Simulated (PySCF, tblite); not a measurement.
**C5H10GeN2O2: geometry, infrared bands and NMR shifts**

Wanted: the infrared bands and NMR shifts of C5H10GeN2O2 (`CO[CH2][Ge@@H]([C]#N)[N](C)C=O`), by calculation.

Computed with tblite 0.8.0 and PySCF 2.14.0, with density-fitted response routines of our own, on a single molecule in the gas phase. Atoms are numbered from 0 throughout.

## 1. Starting geometry

20 atoms, charge 0, multiplicity 1; geometry from: force field or distance geometry start.

Bonds of the start (Å): C0–O1 1.39, O1–C2 1.43, C2–Ge3 1.91, Ge3–C4 1.90, C4–N5 1.16, Ge3–N6 1.86, N6–C7 1.46, N6–C8 1.41, C8–O9 1.25, C0–H10 1.13, C0–H11 1.10, C0–H12 1.11, C2–H13 1.13, C2–H14 1.11, Ge3–H15 1.58, C7–H16 1.13, C7–H17 1.10, C7–H18 1.08, C8–H19 1.10.

## 2. Geometry optimisation with GFN2-xTB

The job: settings as JSON, then the geometry in Å.

```
{"job": {"kind": "relax", "xc": "GFN2-xTB", "basis": "xTB"}, "charge": 0, "multiplicity": 1}
C     -3.309800     0.527400    -0.598700
O     -2.097900    -0.091000    -0.864200
C     -1.395900    -0.096500     0.378700
Ge     0.320600    -0.912400     0.217300
C      0.390600    -2.049100    -1.306700
N      0.429000    -2.729600    -2.244300
N      1.723800     0.296600     0.029200
C      3.070500    -0.262200    -0.082100
C      1.542300     1.698900     0.000000
O      0.432200     2.273400     0.096900
H     -3.811300    -0.111200     0.190500
H     -3.161500     1.532000    -0.180500
H     -3.986500     0.503100    -1.480100
H     -2.023300    -0.735300     1.062400
H     -1.369100     0.948100     0.752600
H      0.607900    -1.740700     1.532900
H      3.144300    -0.954300     0.806400
H      3.184500    -0.878700    -0.989800
H      3.844400     0.495000    -0.029400
H      2.460000     2.297200    -0.113600
```

Command:

```console
> OMP_NUM_THREADS=1 python probes_run.py task.json out
```

One launch serves the whole session: the jobs run in the order shown.

Standard output:

```text
step      E/eV     max force
  0    -860.56851    3.536
  1    -860.69933    6.269
  2    -860.79124    3.878
  3    -860.88717    2.466
  4    -860.94565    0.484
  5    -860.97002    0.577
  6    -861.00766    0.747
  7    -861.04098    0.497
  8    -861.06340    0.350
  9    -861.08950    0.381
 10    -861.11135    0.472
 11    -861.13166    0.343
 12    -861.14872    0.310
 13    -861.16264    0.224
 14    -861.17348    0.252
 15    -861.18099    0.173
 16    -861.18573    0.133
 17    -861.18927    0.132
 18    -861.19218    0.125
 19    -861.19488    0.158
 20    -861.19747    0.169
 21    -861.19975    0.132
 22    -861.20168    0.093
 23    -861.20339    0.097
 24    -861.20500    0.112
 25    -861.20650    0.098
 26    -861.20776    0.075
 27    -861.20876    0.081
 28    -861.20973    0.104
 29    -861.21087    0.108
 30    -861.21213    0.093
 31    -861.21333    0.091
 32    -861.21430    0.070
 33    -861.21523    0.106
 34    -861.21639    0.133
 35    -861.21789    0.139
 36    -861.21965    0.127
 37    -861.22145    0.115
 38    -861.22308    0.112
 39    -861.22452    0.100
 40    -861.22580    0.085
 41    -861.22682    0.067
 42    -861.22755    0.073
 43    -861.22812    0.087
 44    -861.22862    0.081
 45    -861.22908    0.062
 46    -861.22952    0.047
 47    -861.22990    0.052
 48    -861.23022    0.055
 49    -861.23050    0.048
 50    -861.23074    0.041
 51    -861.23096    0.040
 52    -861.23118    0.054
 53    -861.23145    0.057
 54    -861.23177    0.058
 55    -861.23211    0.039
 56    -861.23239    0.050
 57    -861.23259    0.038
 58    -861.23272    0.023
 59    -861.23282    0.021
 60    -861.23290    0.021
 61    -861.23296    0.025
 62    -861.23302    0.021
 63    -861.23310    0.022
 64    -861.23319    0.025
 65    -861.23332    0.030
 66    -861.23346    0.034
 67    -861.23360    0.025
 68    -861.23371    0.025
 69    -861.23379    0.020
 70    -861.23387    0.022
 71    -861.23397    0.025
 72    -861.23410    0.034
 73    -861.23424    0.029
 74    -861.23439    0.032
 75    -861.23457    0.034
 76    -861.23482    0.041
 77    -861.23519    0.059
 78    -861.23558    0.052
 79    -861.23585    0.039
 80    -861.23601    0.027
 81    -861.23615    0.026
 82    -861.23627    0.028
 83    -861.23637    0.022
 84    -861.23644    0.021
 85    -861.23655    0.023
 86    -861.23673    0.046
 87    -861.23710    0.071
 88    -861.23769    0.079
 89    -861.23841    0.073
 90    -861.23908    0.052
 91    -861.23959    0.045
 92    -861.23999    0.114
 93    -861.24044    0.074
 94    -861.24100    0.049
 95    -861.24180    0.066
 96    -861.24241    0.073
 97    -861.24389    0.113
 98    -861.24541    0.157
 99    -861.24626    0.284
100    -861.24832    0.096
101    -861.24989    0.099
102    -861.25243    0.297
103    -861.25431    0.282
104    -861.25779    0.191
105    -861.26220    0.361
106    -861.26490    0.437
107    -861.26786    0.476
108    -861.27281    0.181
109    -861.27232    0.940
110    -861.28120    0.174
111    -861.28579    0.159
112    -861.29325    0.498
113    -861.29904    0.237
114    -861.30481    0.290
115    -861.32006    0.321
116    -861.33841    0.594
117    -861.35468    0.633
118    -861.36092    0.783
119    -861.37729    0.784
120    -861.38710    0.499
121    -861.40216    0.970
122    -861.41402    0.348
123    -861.42558    0.214
124    -861.43208    0.203
125    -861.43599    0.150
126    -861.43815    0.170
127    -861.44104    0.137
128    -861.44304    0.116
129    -861.44471    0.108
130    -861.44634    0.077
131    -861.44861    0.105
132    -861.45061    0.107
133    -861.45243    0.133
134    -861.45443    0.193
135    -861.45689    0.240
136    -861.45978    0.252
137    -861.46300    0.227
138    -861.46692    0.169
139    -861.47082    0.124
140    -861.47414    0.133
141    -861.47596    0.171
142    -861.47877    0.111
143    -861.48106    0.088
144    -861.48295    0.124
145    -861.48446    0.138
146    -861.48572    0.082
147    -861.48639    0.073
148    -861.48672    0.060
149    -861.48698    0.063
150    -861.48727    0.059
151    -861.48756    0.046
152    -861.48786    0.052
153    -861.48813    0.039
154    -861.48838    0.047
155    -861.48862    0.046
156    -861.48882    0.052
157    -861.48899    0.046
158    -861.48917    0.040
159    -861.48936    0.038
160    -861.48959    0.036
161    -861.48980    0.033
162    -861.48999    0.032
163    -861.49017    0.048
164    -861.49036    0.060
165    -861.49055    0.055
166    -861.49072    0.040
167    -861.49087    0.032
168    -861.49102    0.029
169    -861.49119    0.029
170    -861.49140    0.030
171    -861.49165    0.036
172    -861.49192    0.039
173    -861.49219    0.048
174    -861.49248    0.039
175    -861.49278    0.031
176    -861.49301    0.036
177    -861.49320    0.038
178    -861.49335    0.038
179    -861.49348    0.047
180    -861.49365    0.044
181    -861.49383    0.046
182    -861.49405    0.038
183    -861.49426    0.041
184    -861.49453    0.058
185    -861.49481    0.069
186    -861.49508    0.062
187    -861.49527    0.041
188    -861.49539    0.021
189    -861.49547    0.020
190    -861.49554    0.017
191    -861.49559    0.018
192    -861.49563    0.014
193    -861.49566    0.016
194    -861.49569    0.016
195    -861.49573    0.013
196    -861.49576    0.013
197    -861.49580    0.015
198    -861.49584    0.015
199    -861.49589    0.013
200    -861.49592    0.008
```

Relaxation path: (not every step is listed)

```tsv
step	energy from step 0 (eV)	largest force (eV/Å)
0	0.0000	3.5359
1	-0.1308	6.2693
2	-0.2227	3.8775
3	-0.3187	2.4661
4	-0.3771	0.4836
5	-0.4015	0.5773
6	-0.4392	0.7472
7	-0.4725	0.4972
8	-0.4949	0.3496
26	-0.6393	0.0747
44	-0.6601	0.0808
62	-0.6645	0.0214
80	-0.6675	0.0274
98	-0.6769	0.1565
116	-0.7699	0.5945
134	-0.8859	0.1927
152	-0.9194	0.0524
170	-0.9229	0.0296
188	-0.9269	0.0213
195	-0.9272	0.0134
196	-0.9273	0.0131
197	-0.9273	0.0152
198	-0.9273	0.0153
199	-0.9274	0.0126
200	-0.9274	0.0082
```

Distances of close pairs at the start and the end, largest changes first:

```tsv
bond	before (Å)	after (Å)	change (Å)
N6–C8	1.414	1.324	-0.090
C2–Ge3	1.907	1.993	+0.085
Ge3–H15	1.581	1.510	-0.071
C0–H10	1.132	1.097	-0.036
C7–H16	1.129	1.093	-0.035
Ge3–C4	1.903	1.938	+0.035
Ge3–N6	1.862	1.897	+0.035
C8–O9	1.254	1.223	-0.031
```

The next job starts from the end point, and lists it.

## 3. Harmonic vibrations with GFN2-xTB

The job: settings as JSON, then the geometry in Å.

```
{"job": {"kind": "ir", "xc": "GFN2-xTB", "basis": "xTB"}, "charge": 0, "multiplicity": 1}
C     -2.701078     0.670925    -1.201060
O     -1.499056     0.122046    -0.722328
C     -1.502406    -0.109122     0.667256
Ge     0.296458    -0.931044     0.912106
C      0.402239    -2.418741    -0.324743
N      0.456887    -3.311060    -1.039458
N      1.609430     0.203206     0.145743
C      2.363378     0.070187    -1.077707
C      1.694030     1.251665     0.949920
O      1.009573     1.285584     1.962927
H     -3.544687    -0.002004    -1.006307
H     -2.904752     1.641042    -0.732341
H     -2.579848     0.801594    -2.274511
H     -2.315979    -0.787164     0.955567
H     -1.608805     0.820906     1.234331
H      0.776523    -1.444619     2.248248
H      3.405310    -0.186574    -0.868343
H      1.919162    -0.726210    -1.672569
H      2.335518     0.998612    -1.650410
H      2.382956     2.061447     0.671252
```

Standard output:

```text
mode    cm-1     km/mol
  1     -16.4      0.10
  2      31.7      0.67
  3      52.4      3.07
  4      66.7      5.96
  5      77.1      3.30
  6      91.9     10.93
  7     144.8      0.83
  8     169.8     34.14
  9     185.3      7.84
 10     222.5      2.73
 11     235.8      1.29
 12     258.4     16.94
 13     306.9     16.47
 14     320.3      2.83
 15     337.5     14.53
 16     348.2     34.70
 17     436.0     17.33
 18     474.1     22.11
 19     583.6    101.19
 20     643.0     65.93
 21     657.8     54.06
 22     672.3     42.53
 23     781.5     48.58
 24     933.8      3.23
 25     968.2     22.96
 26    1040.2     71.35
 27    1100.9      1.18
 28    1105.0     92.65
 29    1132.4      0.07
 30    1148.2      0.89
 31    1166.3     18.03
 32    1173.8     49.89
 33    1242.2     13.55
 34    1292.8      8.04
 35    1393.3     33.39
 36    1405.0      0.79
 37    1429.2     40.79
 38    1453.4      1.94
 39    1465.3      6.55
 40    1465.9      9.26
 41    1476.2     12.94
 42    1485.4      3.66
 43    1666.3    531.60
 44    1919.6    309.89
 45    2338.7     33.89
 46    2848.6    139.54
 47    2863.8     49.27
 48    2909.2     52.47
 49    2910.3     11.78
 50    2928.9     51.06
 51    2955.0     31.49
 52    2985.5     31.27
 53    3020.3      3.43
 54    3031.3     14.38
```

Which atoms move in the most intense modes:

```tsv
cm⁻¹	km/mol	atoms
584	101.2	H15 72 %, C2 15 %
643	65.9	H15 36 %, C2 35 %
658	54.1	H15 21 %, O9 21 %, C7 21 %, C8 12 %
1040	71.3	H17 34 %, C7 19 %, C8 18 %, N6 11 %
1105	92.7	O1 56 %, C0 27 %, C2 15 %
1666	531.6	C8 63 %, O9 30 %
1920	309.9	H15 98 %
2849	139.5	H19 93 %
```

## 4. Shielding tensors: PBE0/pcSseg-1

Same as in step 3 but for these lines:

```diff
@@ -1,2 +1,2 @@
-{"job": {"kind": "ir", "xc": "GFN2-xTB", "basis": "xTB"}, "charge": 0, "multiplicity": 1}
+{"job": {"kind": "nmr", "xc": "PBE0", "basis": "pcSseg-1"}, "charge": 0, "multiplicity": 1}
 C     -2.701078     0.670925    -1.201060
```

With the program's defaults for keys left out, this is: GIAO PBE0/pcSseg-1 NMR shielding, non-relativistic, gas phase.

Standard output:

```text
coarse grid: 78640 points
cycle   1  E = -2532.2051736484  dE =  7.292e-01  |g| = 1.304e+00  |ddm| = 4.130e+00
cycle   2  E = -2531.5129042467  dE =  6.923e-01  |g| = 2.242e+00  |ddm| = 2.403e+00
cycle   3  E = -2532.3868658594  dE = -8.740e-01  |g| = 5.306e-01  |ddm| = 1.899e+00
cycle   4  E = -2532.4367268124  dE = -4.986e-02  |g| = 1.416e-01  |ddm| = 4.011e-01
cycle   5  E = -2532.4396861858  dE = -2.959e-03  |g| = 5.995e-02  |ddm| = 1.112e-01
cycle   6  E = -2532.4402670128  dE = -5.808e-04  |g| = 1.703e-02  |ddm| = 4.139e-02
cycle   7  E = -2532.4403092194  dE = -4.221e-05  |g| = 9.070e-03  |ddm| = 1.407e-02
cycle   8  E = -2532.4403256644  dE = -1.645e-05  |g| = 1.108e-03  |ddm| = 5.542e-03
cycle   9  E = -2532.4403259203  dE = -2.558e-07  |g| = 2.981e-04  |ddm| = 1.263e-03
final grid: 167200 points
cycle  10  E = -2532.4403365315  dE = -7.080e-08  |g| = 5.523e-04  |ddm| = 2.402e-03
cycle  11  E = -2532.4403363169  dE =  2.146e-07  |g| = 1.173e-03  |ddm| = 1.205e-03
cycle  12  E = -2532.4403365961  dE = -2.792e-07  |g| = 1.097e-04  |ddm| = 7.997e-04
cycle  13  E = -2532.4403365987  dE = -2.600e-09  |g| = 2.502e-05  |ddm| = 9.430e-05
cycle  14  E = -2532.4403365988  dE = -9.186e-11  |g| = 1.433e-05  |ddm| = 2.290e-05
converged SCF energy = -2532.4403365988

GIAO shielding tensors (ppm)
atom      isotropic    diamagn.    paramagn.     s11        s22        s33       span
  0 C      122.511     243.369    -120.858     90.605     92.113    184.816     94.211
  1 O      330.413     404.095     -73.682    310.911    324.522    355.806     44.896
  2 C      116.560     252.992    -136.432     83.630     96.733    169.316     85.686
  3 Ge    1448.172    2754.273   -1306.101   1306.139   1480.870   1557.509    251.370
  4 C       62.329     264.393    -202.064    -52.515    -50.384    289.886    342.401
  5 N      -93.002     339.317    -432.320   -297.863   -284.948    303.803    601.666
  6 N      132.707     338.760    -206.053     23.634    141.291    233.197    209.563
  7 C      156.647     243.996     -87.349    135.575    145.819    188.548     52.974
  8 C       12.618     248.310    -235.692    -61.346     11.669     87.530    148.876
  9 O      -85.884     405.082    -490.965   -320.526   -185.562    248.437    568.963
 10 H       28.443      28.491      -0.049     24.357     26.061     34.910     10.553
 11 H       28.498      29.378      -0.880     24.349     26.158     34.987     10.638
 12 H       27.762      29.775      -2.012     23.549     25.056     34.682     11.133
 13 H       28.156      31.057      -2.901     24.648     27.182     32.637      7.989
 14 H       27.717      32.785      -5.067     23.577     27.647     31.928      8.351
 15 H       26.015      27.440      -1.424     19.098     20.986     37.962     18.864
 16 H       28.650      27.755       0.895     23.694     25.979     36.277     12.583
 17 H       28.270      31.447      -3.177     23.000     29.296     32.515      9.514
 18 H       28.477      30.475      -1.998     24.191     26.436     34.805     10.613
 19 H       23.367      28.664      -5.298     20.220     22.906     26.975      6.755
```

Run time: 2.2 min. Hardware: 1 thread of Arm Neoverse N1, shared host; peak memory 1.2 GiB.

Shifts follow as δ = σ(reference) − σ, with reference shieldings (ppm) from runs at the same level and on the same kind of geometry: 1H TMS 31.72, 13C TMS 186.9, 15N NH3 267.7, 17O H2O 336.1, 73Ge GeMe4 1331. The references are single molecules in the gas phase, so shifts against H2O, NH3, PH3, H3PO4 or CFCl3 are not on the usual liquid scales and can be off by tens of ppm. Atoms listed in one row are averaged.

```tsv
atoms	environment	σ (ppm)	δ (ppm)
C8	amide carbonyl carbon	12.6	174.3
C4	nitrile carbon	62.3	124.6
C2	sp3 CH2 bonded to Ge and O	116.6	70.4
C0	methyl carbon bonded to O	122.5	64.4
C7	methyl carbon bonded to N	156.6	30.3
H19	hydrogen on an amide carbonyl carbon	23.37	8.35
H15	hydrogen on a germanium bonded to 2 C, N	26.02	5.70
H14	hydrogen on an sp3 CH2 bonded to Ge and O	27.72	4.00
H13	hydrogen on an sp3 CH2 bonded to Ge and O	28.16	3.56
H10, H11, H12	hydrogen on a methyl carbon bonded to O	28.23	3.48
H16, H17, H18	hydrogen on a methyl carbon bonded to N	28.47	3.25
O9	amide-type carbonyl oxygen	-85.9	422.0
O1	ether oxygen	330.4	5.7
Ge3	germanium bonded to 2 C, N, H	1448	-117
N5	nitrile nitrogen	-93.0	360.7
N6	amide-type nitrogen	132.7	135.0
```

Charges from the same density, by scheme (e):

```tsv
atoms	Mulliken	IAO	Hirshfeld	ESP fit
C0	-0.01	-0.20	-0.04	-0.29
O1	-0.54	-0.39	-0.14	-0.22
C2	-0.21	-0.28	-0.07	-0.04
Ge3	1.00	0.90	0.45	0.37
C4	-0.21	-0.14	-0.04	0.19
N5	-0.24	-0.21	-0.21	-0.41
N6	-0.85	-0.38	-0.13	-0.16
C7	-0.05	-0.31	-0.06	-0.45
C8	0.47	0.30	0.13	0.42
O9	-0.48	-0.51	-0.27	-0.53
```

Mayer bond orders: C0–O1 0.92, O1–C2 0.90, C2–Ge3 0.93, Ge3–C4 0.75, C4–N5 2.95, Ge3–N6 0.63, N6–C7 0.92, N6–C8 1.23, C8–O9 1.71.

Orbitals, density, ELF and potential are computed afterwards from the orbital file.

Frontier orbitals at PBE0/pcSseg-1, with the share of their density that lies nearest to each atom:

```tsv
orbital	energy (eV)	lies on
HOMO	-7.60	N6 39 %; O9 24 %; O1 11 %
LUMO	-0.31	C4 19 %; N5 18 %; Ge3 13 %
```

ELF in a plane through or near 5 of the atoms.

Ten even steps from ' ' (0.00) to '@' (1.00):
```
                                                        
                                                        
                                                        
                                                        
                                                        
              ==%%%%==                                  
              ==####--              ::%%@@@@==          
                                    --@@@@@@@@..        
              ..::::......    ::==..--%%@@%%==          
        ++%%%%**++++==....    **%%++==....==::..        
        @@@@@@@@..--++..    ..**%%**--==**##%%##..      
        %%@@@@####@@@@**      --**++....--**##**        
        ..----..**@@@@++        ....      ....          
                ..::      ....                          
                      ..::::::                          
                    ..--====::                          
                      --====::                          
                        ....                            
                                                        
                                                        
```
The map spans 12.4 Å across and 12.0 Å up, centred on the molecule. Atoms in the plane (x, y in Å): C0 (2.8, 0.2), C7 (-2.3, -0.2), H11 (3.0, 1.3), H16 (-3.3, -0.4), H17 (-1.8, -1.2).

log10 of the density (e/Å³) in the same plane.

Values, 10 rows by 14 columns:
```
-4.0 -4.0 -4.0 -4.0 -4.0 -4.0 -4.0 -4.0 -4.0 -4.0 -4.0 -4.0 -4.0 -4.0
-4.0 -4.0 -4.0 -4.0 -4.0 -4.0 -4.0 -4.0 -4.0 -4.0 -4.0 -4.0 -4.0 -4.0
-4.0 -4.0 -4.0 -3.3 -2.7 -2.8 -3.6 -4.0 -4.0 -4.0 -3.8 -4.0 -4.0 -4.0
-4.0 -4.0 -3.6 -2.2 -1.3 -1.5 -2.4 -3.4 -3.3 -2.0 -1.4 -2.1 -3.5 -4.0
-4.0 -4.0 -2.5 -1.6 -0.9 -0.8 -1.6 -2.1 -1.2 -0.6  0.1 -0.9 -2.7 -4.0
-4.0 -3.4 -1.4  0.1  0.6  0.0 -1.5 -1.5 -0.3 -0.2  0.0 -0.6 -2.2 -3.7
-4.0 -4.0 -2.4 -1.5 -0.8 -0.4 -1.7 -2.1 -1.7 -1.8 -1.9 -2.0 -3.0 -4.0
-4.0 -4.0 -4.0 -3.6 -2.8 -2.0 -1.5 -1.7 -2.7 -4.0 -4.0 -4.0 -4.0 -4.0
-4.0 -4.0 -4.0 -4.0 -3.7 -2.3 -1.6 -1.9 -3.0 -4.0 -4.0 -4.0 -4.0 -4.0
-4.0 -4.0 -4.0 -4.0 -4.0 -4.0 -3.5 -3.8 -4.0 -4.0 -4.0 -4.0 -4.0 -4.0
```
The map spans 12.4 Å across and 12.0 Å up, centred on the molecule. Atoms in the plane (x, y in Å): C0 (2.8, 0.2), C7 (-2.3, -0.2), H11 (3.0, 1.3), H16 (-3.3, -0.4), H17 (-1.8, -1.2).

On the surface of density 0.002 e/bohr³ the electrostatic potential runs from -1.77 V near N5 to 1.32 V near H15.

## 5. Results

| quantity | value |
| --- | --- |
| strongest single infrared mode (GFN2-xTB) | 1666 cm⁻¹, 532 km/mol |
| zero-point energy (GFN2-xTB) | 90.6 kcal/mol |
| 13C shifts against TMS (PBE0/pcSseg-1) | 174.3, 124.6, 70.4, 64.4, 30.3 ppm |
| 1H shifts against TMS (PBE0/pcSseg-1, means over atoms taken as alike) | 8.35, 5.70, 4.00, 3.56, 3.48, 3.25 ppm |
| 17O shifts against H2O (PBE0/pcSseg-1) | 422.0, 5.7 ppm |
| 73Ge shifts against GeMe4 (PBE0/pcSseg-1) | -117 ppm |
| 15N shifts against NH3 (PBE0/pcSseg-1) | 360.7, 135.0 ppm |
| surface potential, least and greatest | -1.77 V and 1.32 V |

**Reading.** The optimisation took 200 steps and gained 0.927 eV; among the close pairs (by a distance rule), N6–C8 changed most, from 1.414 to 1.324 Å. The lowest mode is slightly imaginary (16i cm⁻¹), a soft motion within the noise of the Hessian, so the minimum is not strictly shown. The strongest single mode, at 1666 cm⁻¹, moves mainly C8. Unscaled tight-binding wavenumbers are off by several per cent, some by more. Its intensities can rank the bands wrongly. The most deshielded carbon is C8 (amide carbonyl carbon), at 174.3 ppm: it is a carbonyl in resonance with an O or N lone pair, the region of acids, esters and amides. At PBE0/pcSseg-1: The widest tensor belongs to N5: span 602 ppm, with a paramagnetic part of -432 ppm. By nearest atom (PBE0/pcSseg-1), the HOMO sits on N6 39 %; O9 24 % and the LUMO on C4 19 %; N5 18 %. Spin-orbit coupling is left out, which matters for shieldings and couplings at and beside the heavy atoms.
